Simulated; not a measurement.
# LiNiS2: a trial structure relaxed

Where does this trial cell of LiNiS2 go when cell and atoms are let free?

Program: an electronic-structure code. Level of theory: DFT PBE, scalar-relativistic, plane waves, PAW. These are calculated values, not measurements.

## Step 1: The structure to begin with

The structure is tetragonal, space group P4/mmm (No. 123). The conventional cell has a = 4.064 Å, b = 4.064 Å, c = 4.064 Å, α = 90.00°, β = 90.00°, γ = 90.00°. Li (site symmetry 4/mmm) is surrounded by 8 S at 2.87 Å. Ni (site symmetry 4/mmm) is surrounded by 4 S at 2.03 Å. S (site symmetry mmm) has 2 Ni at 2.03 Å and 4 Li at 2.87 Å as nearest neighbours.

Coordinates:

```
CELL_PARAMETERS angstrom
4.06430 0.00000 0.00000
0.00000 4.06430 0.00000
0.00000 0.00000 4.06430
ATOMIC_POSITIONS crystal
Li 0.50000 0.50000 0.50000
Ni 0.00000 0.00000 0.00000
S 0.50000 0.00000 0.00000
S 0.00000 0.50000 0.00000
```

A structure generator made this guess: ordered vacancies on the anion sites of perovskite (P4/mmm, No. 123). Its size is a rough estimate.

## Step 2: The guess as it stands, on a coarse mesh

Contents of input.yaml:

```yaml
crystal:
  lattice:
    - [4.06429891, 0.0, 0.0]
    - [0.0, 4.06429891, 0.0]
    - [0.0, 0.0, 4.06429891]
  atoms:
    - { symbol: Li, position: [0.5, 0.5, 0.5] }
    - { symbol: Ni, position: [0.0, 0.0, 0.0], spin: 2.0 }
    - { symbol: S, position: [0.5, 0.0, 0.0] }
    - { symbol: S, position: [0.0, 0.5, 0.0] }
basis:
  ecutwfc: 420
kpoints:
  mp_grid: { grid: [4, 4, 4] }
hamiltonian:
  xc: pbe
scf:
  occupations: { method: gaussian, width: 0.1 }
  lower_state_search: "off"
output:
  forces: true
  stress: true
  eigenvalues: true
  populations: true
magnetization:
  spin_polarized: true
```

On the command line:

```sh
dft run input.yaml --threads 1 --pin off --max-ram 2048MiB --backend cpu --events-out ev --progress --plain --runs-dir out
```

Standard output, shortened:

```text
[...]
SCF converged after 20 iterations
Magnetization: 0.2304 μB (16.6152 up, 16.3848 down)
Absolute magnetization: 0.2320 μB (∫|ρ↑−ρ↓|, with the PAW one-centre terms)
Spin contamination: 0.0001 ħ² per cell (⟨S²⟩ above its minimum at these occupations)
Per-site moments (μB) at R_I (Å): [(0.0015224676968852377, 1.1854809945124136), (0.08010531518916832, 0.8382616501875), (0.04142903564480036, 0.8382616501875), (0.0414290356448002, 0.8382616501875)]
Free energy (F): -7848.801482 eV
[...]
E sigma→0 (E₀):  -7848.788101 eV
Entropy (-TS):   -0.026761 eV (-6.690 meV/atom)
Fermi energy:    6.939136 eV
[...]
--- Forces (eV/Å), atoms counted from 1 ---
  atom   1  Li     0.00000000    -0.00000000     0.00000000
  atom   2  Ni    -0.00000000     0.00000000     0.00000000
  atom   3  S     -0.00000000     0.00000000     0.00000000
  atom   4  S      0.00000000     0.00000000     0.00000000
[...]
--- Stress (GPa, compression-positive) ---
       24.031728       0.000000       0.000000
        0.000000      24.031728       0.000000
        0.000000       0.000000      -3.669382
  P = ⅓ Tr σ = 14.7980 GPa (147.980 kbar)
--- Band table (eV; the first three rows and the last of 36) ---
[... band rows left out ...]
[...]
--- Löwdin populations: 4 sites ---
  site symbol       q [e]    m [muB]
     0     Li      2.3473    -0.0009
     1     Ni     17.4380     0.0724
     2      S      6.4468     0.0798
     3      S      6.4468     0.0798
  spilling = 0.009730 (of n_electrons = 33.000000)
```

Wall time 5.9 s (1 thread of Intel Xeon Platinum 8375C at 2.90GHz (Ice Lake), shared host); peak memory 0.39 GiB.

Per atom:

```
atom  moment in the atom's sphere (μB)  Löwdin electrons
 Li1                              0.00              2.35
 Ni2                              0.08             17.44
  S3                              0.04              6.45
  S4                              0.04              6.45
```

The Löwdin counts miss 0.32 of the 33 electrons, which the atomic orbitals do not span, so they are no charges.

From the probe: pressure 14.8 GPa, largest force 0.00 eV/Å, gap on this mesh none (metal). A cheap, loose relaxation comes first.

## Step 3: A loose first relaxation

Changes to input.yaml since step 2:

```diff
@@ -26 +26,6 @@
   spin_polarized: true
+relax:
+  adjacent_minimum: "off"
+  f_tol: 0.04
+  max_steps: 70
+  cell: { stress_tol: 0.4 }
```

On the command line:

```sh
dft run input.yaml --threads 1 --pin off --max-ram 2048MiB --backend cpu --events-out ev --progress --plain --runs-dir out
```

Standard output:

```text
Warning: RAYON_NUM_THREADS=1 ignored (pool sized by the plan → 1); use --threads N
Engine: dft, x86_64-unknown-linux-gnu
Pseudopotentials: kind: paw
Pseudopotential: Li, paw, valence charge 3, recommended cutoff 420 eV (normal), Li.paw
Pseudopotential: Ni, paw, valence charge 18, recommended cutoff 420 eV (normal), Ni.paw
Pseudopotential: S, paw, valence charge 6, recommended cutoff 420 eV (normal), S.paw
Functional definition: PBE
  parameter kappa = 0.804
  parameter beta = 0.06672455060314922
  exchange = pbe_x(kappa = kappa, mu = beta*pi^2/3)
  correlation = pbe_c(beta = beta)
Crystal: 4 atoms, lattice volume = 67.136 Å³
Basis set: ecut = 420 eV, 1357 PW (Γ), exchange–correlation on 60×60×60 points (8 copies of the dense FFT grid, shifted against one another)
Bands: 22, of which v1, the nominal top of the filled ones, is band 17 counted from 1 (16 counted from 0)
Symmetry: 16 space group operations
Space group: P4/mmm (ITA 123), of the structure as read, at distance tolerance 4.1e-5 Å
Magnetic group: BNS 123.339 (UNI 999), of the structure as read, at distance tolerance 4.1e-5 Å
k-points: 18 of 64
Non-local potential: Li, projectors of the file, l = 0: 3, l = 1: 2, l = 2: 1
Non-local potential: Ni, projectors of the file, l = 0: 3, l = 1: 2, l = 2: 3, l = 3: 1
Non-local potential: S, projectors of the file, l = 0: 2, l = 1: 2, l = 2: 2
PAW form: soft (Blöchl's): semilocal exchange-correlation on the pseudo side does not see the compensation charge
PAW one-centre angular grid: Li, 110 points (default); XC on 64 Gauss nodes
PAW one-centre angular grid: Ni, 590 points (default); XC on 64 Gauss nodes
PAW one-centre angular grid: S, 110 points (default); XC on 64 Gauss nodes
Initial density: superposition of atomic densities (chi_scale 0.1, normalization cell, long waves kept (reshape's long-wave potential 0.00 eV rms))
Starting moments: Σ|m| = 2 μB on 1 of 4 sites
Initial wavefunctions: pseudopotential atomic-orbital guess
Functional: x = pbe(κ = 0.804, μ = 0.2195149727645171), c = pbe(β = 0.06672455060314922)
SCF iter   1: F=—  HF=-7852.256904 eV  |F-HF|=—  |Δ(HF+E_count)|=         —  Δρ=2.11e-1 (↑2.31e-2 ↓2.11e-1)  dr2=2.57e1  dr2_m=6.43e0  M=0.340 μB ∫|m|=0.371 μB  β_m=0.30  ethr=3.10e-3  ⟨swp⟩=5.6  Hψ=3749  notcnv=0
preconditioner: auto → Kerker (q_TF=auto, 2.424 Å⁻¹)  [metal: Δε(μ)=0.019 eV  Ē_g=10.647 eV  σ=0.100 eV  W_gap=0.11  n_scr=18 (ndim 8)  ℏωp=21.7 eV  f_vac=0.000  D(μ)=3.52/eV (n_scr^D=26)]
spin=Collinear: Kerker preconditioning applied to the charge; magnetization (m = ρ↑ − ρ↓) channel mixes plain (no charge-response kernel on spin).
SCF iter   2: F=—  HF=-7849.177542 eV  |F-HF|=—  |Δ(HF+E_count)|=    3.08e0  Δρ=9.22e-2 (↑9.22e-2 ↓3.09e-2)  dr2=2.88e0  dr2_m=1.48e0  M=1.314 μB ∫|m|=1.367 μB  β_m=0.30  ethr=3.10e-3  ⟨swp⟩=3.2  Hψ=2131  notcnv=0  defer=38
Mixer restart at iter 2: flushing history
spin-set hold released at iteration 2 (the charge has settled, or the pull on large starting moments outlasts its swing): the magnetisation degrees of freedom join the quasi-Newton model from the next iteration; the mixer history was flushed
SCF iter   3: F=—  HF=-7849.032485 eV  |F-HF|=—  |Δ(HF+E_count)|=   1.45e-1  Δρ=1.04e-1 (↑3.00e-2 ↓1.04e-1)  dr2=3.84e0  dr2_m=2.66e0  M=0.980 μB ∫|m|=0.996 μB  β_m=0.33  ethr=3.10e-3  ⟨swp⟩=2.6  Hψ=1862  notcnv=0  defer=28
SCF iter   4: F=—  HF=-7848.807052 eV  |F-HF|=—  |Δ(HF+E_count)|=   2.25e-1  Δρ=4.83e-2 (↑4.83e-2 ↓1.81e-2)  dr2=6.13e-1  dr2_m=5.12e-1  M=1.241 μB ∫|m|=1.263 μB  β_m=0.39  ethr=3.10e-3  ⟨swp⟩=2.3  Hψ=1506  notcnv=0  defer=26
SCF iter   5: F=—  HF=-7848.788794 eV  |F-HF|=—  |Δ(HF+E_count)|=   1.83e-2  Δρ=2.63e-2 (↑2.63e-2 ↓6.75e-3)  dr2=2.52e-1  dr2_m=1.17e-1  M=1.186 μB ∫|m|=1.200 μB  β_m=0.70  ethr=1.86e-3  ⟨swp⟩=2.2  Hψ=1270  notcnv=0  defer=27
SCF iter   6: F=—  HF=-7848.796525 eV  |F-HF|=—  |Δ(HF+E_count)|=   7.73e-3  Δρ=7.49e-3 (↑7.49e-3 ↓1.77e-3)  dr2=2.84e-2  dr2_m=7.76e-3  M=1.050 μB ∫|m|=1.058 μB  β_m=0.73  ethr=7.63e-4  ⟨swp⟩=2.3  Hψ=1227  notcnv=0  defer=28
SCF iter   7: F=—  HF=-7848.795678 eV  |F-HF|=—  |Δ(HF+E_count)|=   8.47e-4  Δρ=3.75e-3 (↑1.54e-3 ↓3.75e-3)  dr2=3.35e-3  dr2_m=4.11e-3  M=0.970 μB ∫|m|=0.977 μB  β_m=0.86  ethr=8.62e-5  ⟨swp⟩=2.5  Hψ=1393  notcnv=0  defer=27
SCF iter   8: F=—  HF=-7848.798145 eV  |F-HF|=—  |Δ(HF+E_count)|=   2.47e-3  Δρ=2.97e-3 (↑2.97e-3 ↓8.30e-4)  dr2=5.45e-3  dr2_m=1.37e-3  M=0.859 μB ∫|m|=0.865 μB  β_m=0.93  ethr=1.01e-5  ⟨swp⟩=2.1  Hψ=1209  notcnv=0  defer=26
SCF iter   9: F=—  HF=-7848.799086 eV  |F-HF|=—  |Δ(HF+E_count)|=   9.41e-4  Δρ=2.62e-3 (↑2.62e-3 ↓6.43e-4)  dr2=4.53e-3  dr2_m=1.01e-3  M=0.781 μB ∫|m|=0.786 μB  β_m=0.73  ethr=1.01e-5  ⟨swp⟩=1.3  Hψ=895  notcnv=0  defer=25
SCF iter  10: F=—  HF=-7848.800404 eV  |F-HF|=—  |Δ(HF+E_count)|=   1.32e-3  Δρ=1.52e-3 (↑5.81e-4 ↓1.52e-3)  dr2=7.15e-4  dr2_m=5.85e-4  M=0.607 μB ∫|m|=0.611 μB  β_m=0.98  ethr=1.01e-5  ⟨swp⟩=2.2  Hψ=1064  notcnv=0  defer=25
SCF iter  11: F=—  HF=-7848.801188 eV  |F-HF|=—  |Δ(HF+E_count)|=   7.84e-4  Δρ=6.37e-4 (↑6.37e-4 ↓6.08e-4)  dr2=3.37e-4  dr2_m=1.15e-4  M=0.426 μB ∫|m|=0.429 μB  β_m=0.99  ethr=2.17e-6  ⟨swp⟩=2.1  Hψ=1329  notcnv=0  defer=25
SCF iter  12: F=—  HF=-7848.801310 eV  |F-HF|=—  |Δ(HF+E_count)|=   1.22e-4  Δρ=4.08e-4 (↑2.48e-4 ↓4.08e-4)  dr2=6.10e-5  dr2_m=3.65e-5  M=0.403 μB ∫|m|=0.406 μB  β_m=1.00  ethr=1.02e-6  ⟨swp⟩=2.2  Hψ=1293  notcnv=0  defer=25
SCF iter  13: F=—  HF=-7848.801404 eV  |F-HF|=—  |Δ(HF+E_count)|=   9.36e-5  Δρ=1.74e-4 (↑1.74e-4 ↓1.69e-4)  dr2=2.98e-5  dr2_m=8.93e-6  M=0.350 μB ∫|m|=0.353 μB  β_m=1.00  ethr=1.85e-7  ⟨swp⟩=2.1  Hψ=1339  notcnv=0  defer=25
SCF iter  14: F=—  HF=-7848.801429 eV  |F-HF|=—  |Δ(HF+E_count)|=   2.54e-5  Δρ=1.48e-4 (↑8.32e-5 ↓1.48e-4)  dr2=6.64e-6  dr2_m=6.39e-6  M=0.335 μB ∫|m|=0.337 μB  β_m=1.00  ethr=9.04e-8  ⟨swp⟩=2.0  Hψ=1155  notcnv=0  defer=25
SCF iter  15: F=—  HF=-7848.801464 eV  |F-HF|=—  |Δ(HF+E_count)|=   3.43e-5  Δρ=1.39e-4 (↑7.14e-5 ↓1.39e-4)  dr2=3.54e-6  dr2_m=5.48e-6  M=0.289 μB ∫|m|=0.291 μB  β_m=0.90  ethr=2.01e-8  ⟨swp⟩=3.0  Hψ=1560  notcnv=0  defer=25
SCF iter  16: F=—  HF=-7848.801475 eV  |F-HF|=—  |Δ(HF+E_count)|=   1.17e-5  Δρ=5.45e-5 (↑4.14e-5 ↓5.45e-5)  dr2=5.21e-7  dr2_m=1.11e-6  M=0.269 μB ∫|m|=0.271 μB  β_m=0.95  ethr=1.07e-8  ⟨swp⟩=2.5  Hψ=1481  notcnv=0  defer=25
SCF iter  17: F=—  HF=-7848.801481 eV  |F-HF|=—  |Δ(HF+E_count)|=   5.30e-6  Δρ=3.27e-5 (↑3.27e-5 ↓1.98e-5)  dr2=3.92e-7  dr2_m=2.64e-7  M=0.249 μB ∫|m|=0.251 μB  β_m=0.97  ethr=1.58e-9  ⟨swp⟩=3.1  Hψ=1748  notcnv=0  defer=25
iter 18 did not close the SCF: its close was put off for a magnetic moment that had not settled (scf_convergence_deferred on its scf_iter line)
SCF iter  18: F=-7848.801482 eV  HF=-7848.801482 eV  |F-HF|=1.43e-9  |Δ(HF+E_count)|=   1.29e-6  Δρ=9.65e-6 (↑9.65e-6 ↓7.02e-6)  dr2=5.81e-8  dr2_m=1.86e-8  M=0.239 μB ∫|m|=0.241 μB  β_m=0.99  ethr=3.03e-10  ⟨swp⟩=6.2  Hψ=4528  notcnv=0
iter 19 did not close the SCF: its close was put off for a magnetic moment that had not settled (scf_convergence_deferred on its scf_iter line)
SCF iter  19: F=-7848.801482 eV  HF=-7848.801482 eV  |F-HF|=4.74e-9  |Δ(HF+E_count)|=   2.08e-7  Δρ=3.39e-6 (↑3.39e-6 ↓2.65e-6)  dr2=8.59e-9  dr2_m=2.85e-9  M=0.227 μB ∫|m|=0.229 μB  β_m=0.99  ethr=1.76e-10  ⟨swp⟩=3.8  Hψ=3936  notcnv=0
SCF iter  20: F=-7848.801482 eV  HF=-7848.801482 eV  |F-HF|=1.69e-10  |Δ(HF+E_count)|=   4.13e-8  Δρ=8.67e-7 (↑8.67e-7 ↓8.16e-7)  dr2=2.78e-9  dr2_m=4.57e-11  M=0.230 μB ∫|m|=0.232 μB  ethr=2.60e-11  ⟨swp⟩=2.0  Hψ=2931  notcnv=0
SCF 1 converged in 20 iterations: F = -7848.801482 eV  dr2 = 2.78e-9
relax step   1: F+E_penalty+E_count = -7848.80148219 eV  Δ(F+E_penalty+E_count) = +0.000e0 eV  max|allowed force component| = 3.180e-30 eV/Å  Δτ_max = 0.0000 Å  P = +14.798 GPa  Ω = 67.136 Å³  (20 SCF iters, dr2 threshold 1.00e-7 eV, accepted)
[... from here on, the SCF cycles and remarks between the steps are left out ...]
relax step   2: F+E_penalty+E_count = -7849.48069329 eV  Δ(F+E_penalty+E_count) = -6.792e-1 eV  max|allowed force component| = 9.447e-29 eV/Å  Δτ_max = 0.0000 Å  P = +4.266 GPa  Ω = 71.295 Å³  energy of the carried Pulay correction = -6.867e-4 eV  (19 SCF iters, dr2 threshold 4.00e-7 eV, accepted)
relax step   3: F+E_penalty+E_count = -7849.64766464 eV  Δ(F+E_penalty+E_count) = -1.670e-1 eV  max|allowed force component| = 7.938e-30 eV/Å  Δτ_max = 0.0000 Å  P = +0.633 GPa  Ω = 70.721 Å³  energy of the carried Pulay correction = -7.458e-4 eV  (12 SCF iters, dr2 threshold 4.00e-7 eV, accepted)
relax step   4: F+E_penalty+E_count = -7849.73370602 eV  Δ(F+E_penalty+E_count) = -8.604e-2 eV  max|allowed force component| = 2.120e-30 eV/Å  Δτ_max = 0.0000 Å  P = -0.418 GPa  Ω = 68.340 Å³  energy of the carried Pulay correction = -5.437e-4 eV  (10 SCF iters, dr2 threshold 4.00e-7 eV, accepted)
relax step   5: F+E_penalty+E_count = -7849.80593353 eV  Δ(F+E_penalty+E_count) = -7.223e-2 eV  max|allowed force component| = 4.684e-31 eV/Å  Δτ_max = 0.0000 Å  P = -0.404 GPa  Ω = 65.350 Å³  energy of the carried Pulay correction = -2.328e-4 eV  (11 SCF iters, dr2 threshold 4.00e-7 eV, accepted)
relax step   6: F+E_penalty+E_count = -7849.89893860 eV  Δ(F+E_penalty+E_count) = -9.301e-2 eV  max|allowed force component| = 1.109e-30 eV/Å  Δτ_max = 0.0000 Å  P = -0.128 GPa  Ω = 62.282 Å³  energy of the carried Pulay correction = +1.096e-4 eV  (13 SCF iters, dr2 threshold 4.00e-7 eV, accepted)
relax step   7: F+E_penalty+E_count = -7850.08342114 eV  Δ(F+E_penalty+E_count) = -1.845e-1 eV  max|allowed force component| = 4.530e-30 eV/Å  Δτ_max = 0.0000 Å  P = +0.075 GPa  Ω = 59.365 Å³  energy of the carried Pulay correction = +4.511e-4 eV  (13 SCF iters, dr2 threshold 4.00e-7 eV, accepted)
relax step   8: F+E_penalty+E_count = -7850.21262603 eV  Δ(F+E_penalty+E_count) = -1.292e-1 eV  max|allowed force component| = 9.368e-31 eV/Å  Δτ_max = 0.0000 Å  P = +1.377 GPa  Ω = 56.360 Å³  energy of the carried Pulay correction = +8.287e-4 eV  (14 SCF iters, dr2 threshold 4.00e-7 eV, accepted)
relax step   9: F+E_penalty+E_count = -7850.22148002 eV  Δ(F+E_penalty+E_count) = -8.854e-3 eV  max|allowed force component| = 9.368e-31 eV/Å  Δτ_max = 0.0000 Å  P = -0.006 GPa  Ω = 56.830 Å³  energy of the carried Pulay correction = +7.252e-4 eV  (9 SCF iters, dr2 threshold 4.00e-7 eV, accepted)
relax step  10: F+E_penalty+E_count = -7850.23098930 eV  Δ(F+E_penalty+E_count) = -9.509e-3 eV  max|allowed force component| = 2.934e-30 eV/Å  Δτ_max = 0.0000 Å  P = +0.336 GPa  Ω = 56.830 Å³  stress off target by 3.50e-1 GPa  SCF on the basis re-selected at this cell (its energy is not comparable with the rows above)  (8 SCF iters)
basis re-selected at this cell: Δ(F+E_penalty+E_count) = -9.509e-3 eV, ΔP = +0.342 GPa vs the last step (what re-selecting the basis moved, of the pressure what is left beyond the Pulay correction that the steps carried, after the strain that the cell walked since its last selection, with what the two solves' SCF thresholds leave and, on support functions, any second-order correction that the steps lacked; it is no measure of the basis error at this ecutwfc). The dense FFT grid was sized anew with the basis: this SCF ran on 32×32×20 points, the steps before it on 30×30×30, so part of this shift can come from that change (see relax.cell in the input reference). This SCF's stress stands 3.50e-1 GPa from its target on what of the cell is left free (relax.cell.stress_tol is 4.00e-1 GPa) and its largest allowed force component is 2.93e-30 eV/Å (relax.f_tol is 4.00e-2 eV/Å): within both
SCF converged after 8 iterations
Magnetization: -0.0000 μB (16.5000 up, 16.5000 down)
Absolute magnetization: 0.0000 μB (∫|ρ↑−ρ↓|, with the PAW one-centre terms)
Spin contamination: 0.0000 ħ² per cell (⟨S²⟩ above its minimum at these occupations)
Per-site moments (μB) at R_I (Å): [(1.5047524448776714e-9, 1.0968943201435974), (-1.176223240322418e-7, 0.9421499889372192), (-3.04361152559748e-8, 0.9421499889372192), (-3.0436115325888444e-8, 0.9421499889372192)]
Free energy (F): -7850.230989 eV
Harris-Foulkes:  -7850.230989 eV  (|F-HF|=1.13e-9)
Internal energy: -7850.219045 eV  (E = F + TS)
E sigma→0 (E₀):  -7850.225017 eV
Entropy (-TS):   -0.011944 eV (-2.986 meV/atom)
Fermi energy:    8.584451 eV
--- Per-component energies (eV) ---
  E_band       = -489.328146
  E_kinetic    = 518.407048
  E_local      = -5523.586873  (includes V_loc(G=0)·N_el)
  E_nonlocal   = 666.273557
  E_hartree    = 2352.131884
  E_xc         = -289.183129
  E_vxc        = -297.387950  (∫ρ·V_xc dr)
  E_paw        = -2856.420620  (= ΣΔE_a)
  E_vpaw       = -557.301329  (= ΣTr[D̂ρ^β])
  E_aug_tail   = 0.000558  (compensation charges beyond the density's cutoff)
  E_ewald      = -2717.841471
  E_smearing   = -0.011944  (= −TS)
  E_closure    = -0.000000  (closes the sum)
  Σ components = -7850.230989   (vs F -7850.230989, Δ=0.00e0)
--- Forces (eV/Å), atoms counted from 1 ---
  atom   1  Li    -0.00000000     0.00000000     0.00000000
  atom   2  Ni     0.00000000     0.00000000     0.00000000
  atom   3  S      0.00000000     0.00000000     0.00000000
  atom   4  S     -0.00000000     0.00000000     0.00000000
  max |Σ_I F_I| component: 4.04e-30 eV/Å
--- Stress (GPa, compression-positive) ---
        0.349530       0.000000       0.000000
        0.000000       0.349530       0.000000
        0.000000       0.000000       0.310326
  P = ⅓ Tr σ = 0.3365 GPa (3.365 kbar)
--- Band table (eV; the first three rows and the last of 36) ---
  k-point 0 ↑: bands = ["-94.2362", "-54.7494", "-54.7494", "-54.4388", "-36.9432", "-5.9062", "-4.0986", "3.3417", "3.3417", "6.3049", "6.7062", "6.9478", "6.9478", "7.3325", "7.7206", "7.7206", "9.6578", "10.5887", "11.5910", "12.9907", "15.5141", "17.8957"]
  k-point 1 ↑: bands = ["-94.2346", "-54.7476", "-54.7476", "-54.4592", "-36.9323", "-5.0440", "-3.2799", "4.1363", "4.1363", "5.5441", "6.8433", "6.9924", "7.2294", "7.2294", "7.7489", "7.7489", "7.7702", "8.0784", "10.4276", "13.2613", "16.3904", "16.3904"]
  k-point 2 ↑: bands = ["-94.2331", "-54.7459", "-54.7459", "-54.4796", "-36.9214", "-3.7431", "-2.0749", "2.6123", "4.5014", "5.4602", "5.4602", "6.6172", "6.6172", "6.9799", "7.6092", "8.1272", "8.6002", "8.6002", "12.4953", "13.3312", "13.3312", "14.1099"]
  k-point 17 ↓: bands = ["-94.2331", "-54.7460", "-54.7460", "-54.4796", "-36.9213", "-2.6341", "-2.6341", "3.1915", "3.1915", "3.3634", "4.2170", "4.9693", "7.6777", "7.6777", "7.9805", "9.0571", "9.5263", "9.5679", "11.9972", "12.4879", "17.7198", "17.7198"]
--- Relaxed structure (9 steps of the walk, 9 accepted, 1 SCFs on fresh bases) ---
  F+E_penalty+E_count = -7850.23098930 eV   max|allowed force component| = 2.934e-30 eV/Å   (the final SCF, on the basis selected at the relaxed cell)
  cell:  # Å, volume = 56.8302 Å³
    - [4.567999946362275, -1.3481509610710651e-33, 0.0]
    - [-1.5407439555097887e-33, 4.567999946362275, 0.0]
    - [0.0, 0.0, 2.723496042707621]
  atoms:
    - { symbol: Li, position: [0.5, 0.5, 0.5] }
    - { symbol: Ni, position: [3.1347053920232933e-34, -2.113710550905147e-35, 0.0] }
    - { symbol: S, position: [0.5, 3.3515999549888283e-35, 0.0] }
    - { symbol: S, position: [2.2098670388060865e-34, 0.5, 0.0] }
--- Löwdin populations: 4 sites ---
  site symbol       q [e]    m [muB]
     0     Li      2.3593     0.0000
     1     Ni     17.4495    -0.0000
     2      S      6.4511    -0.0000
     3      S      6.4511    -0.0000
  spilling = 0.008760 (of n_electrons = 33.000000)
```

Wall time 48 s (1 thread of Intel Xeon Platinum 8375C at 2.90GHz (Ice Lake), shared host); peak memory 0.41 GiB.

Relaxation path:

```csv
step,E - E(step 1) (eV/cell),largest force component (eV/Å),pressure (GPa),volume (Å³)
1,0.0000,0.0000,14.80,67.14
2,-0.6792,0.0000,4.27,71.29
3,-0.8462,0.0000,0.63,70.72
4,-0.9322,0.0000,-0.42,68.34
5,-1.0045,0.0000,-0.40,65.35
6,-1.0975,0.0000,-0.13,62.28
7,-1.2819,0.0000,0.08,59.36
8,-1.4111,0.0000,1.38,56.36
9,-1.4200,0.0000,-0.01,56.83
10,-1.4295,0.0000,0.34,56.83
```

Step 1 is the start. Step 10 repeats the geometry before it on a plane-wave basis chosen anew for that cell, so its energy need not be comparable with the rows above.

|  | before | after | change |
| --- | --- | --- | --- |
| a (Å) | 4.064 | 4.568 | +12.4 % |
| b (Å) | 4.064 | 4.568 | +12.4 % |
| c (Å) | 4.064 | 2.723 | -33.0 % |
| volume (Å³/atom) | 16.78 | 14.21 | -15.4 % |
| shortest distance (Å) | 2.032 | 2.284 | +12.4 % |
| space group (0.01 Å) | P4/mmm | P4/mmm | same |

The run keeps the 16 symmetry operations of the start, so it could not have lowered the symmetry.

By site:

| atom | Löwdin electrons |
| --- | --- |
| Li1 | 2.36 |
| Ni2 | 17.45 |
| S3 | 6.45 |
| S4 | 6.45 |

The Löwdin counts miss 0.29 of the 33 electrons, which the atomic orbitals do not span, so they are no charges.

## Step 4: Coarse relaxation, continued

The end of the coarse run is made exact in the group found at a tolerance of 0.06 Å and reduced to its primitive cell. The moments had died out, so spin is switched off.

Contents of input.yaml:

```yaml
crystal:
  lattice:
    - [4.5679999464, 0.0, 0.0]
    - [0.0, 4.5679999464, 0.0]
    - [0.0, 0.0, 2.7234960427]
  atoms:
    - { symbol: Li, position: [0.5, 0.5, 0.5] }
    - { symbol: Ni, position: [0.0, 0.0, 0.0] }
    - { symbol: S, position: [0.5, 0.0, 0.0] }
    - { symbol: S, position: [0.0, 0.5, 0.0] }
basis:
  ecutwfc: 420
kpoints:
  mp_grid: { grid: [4, 4, 6] }
hamiltonian:
  xc: pbe
scf:
  occupations: { method: gaussian, width: 0.1 }
  lower_state_search: "off"
output:
  forces: true
  stress: true
  eigenvalues: true
relax:
  adjacent_minimum: "off"
  f_tol: 0.04
  max_steps: 70
  cell: { stress_tol: 0.4 }
```

On the command line:

```sh
dft run input.yaml --threads 1 --pin off --max-ram 2048MiB --backend cpu --events-out ev --progress --plain --runs-dir out
```

Standard output, shortened:

```text
[...]
relax step   4: F+E_penalty+E_count = -7849.97015222 eV  Δ(F+E_penalty+E_count) = -7.826e-5 eV  max|allowed force component| = 5.547e-30 eV/Å  Δτ_max = 0.0000 Å  P = -0.143 GPa  Ω = 57.822 Å³  stress off target by 2.06e-1 GPa  SCF on the basis re-selected at this cell (its energy is not [...]
SCF converged after 6 iterations
Free energy (F): -7849.970152 eV
[...]
E sigma→0 (E₀):  -7849.962919 eV
[...]
  cell:  # Å, volume = 57.8217 Å³
    - [4.564943825026501, 5.720670599669114e-35, 0.0]
    - [5.720670599669114e-35, 4.564943825026501, 0.0]
    - [0.0, 0.0, 2.774723638252464]
  atoms:
    - { symbol: Li, position: [0.49999999999999994, 0.49999999999999994, 0.5] }
    - { symbol: Ni, position: [-5.613963454125977e-35, -1.3793016187254877e-36, 0.0] }
    - { symbol: S, position: [0.49999999999999994, 3.8908657602853324e-36, 0.0] }
    - { symbol: S, position: [5.469857314856151e-35, 0.49999999999999994, 0.0] }
```

Run time: 7.9 s. Hardware: 1 thread of Intel Xeon Platinum 8375C at 2.90GHz (Ice Lake), shared host; peak memory 0.39 GiB.

(Part 1 of 2 ends here.)
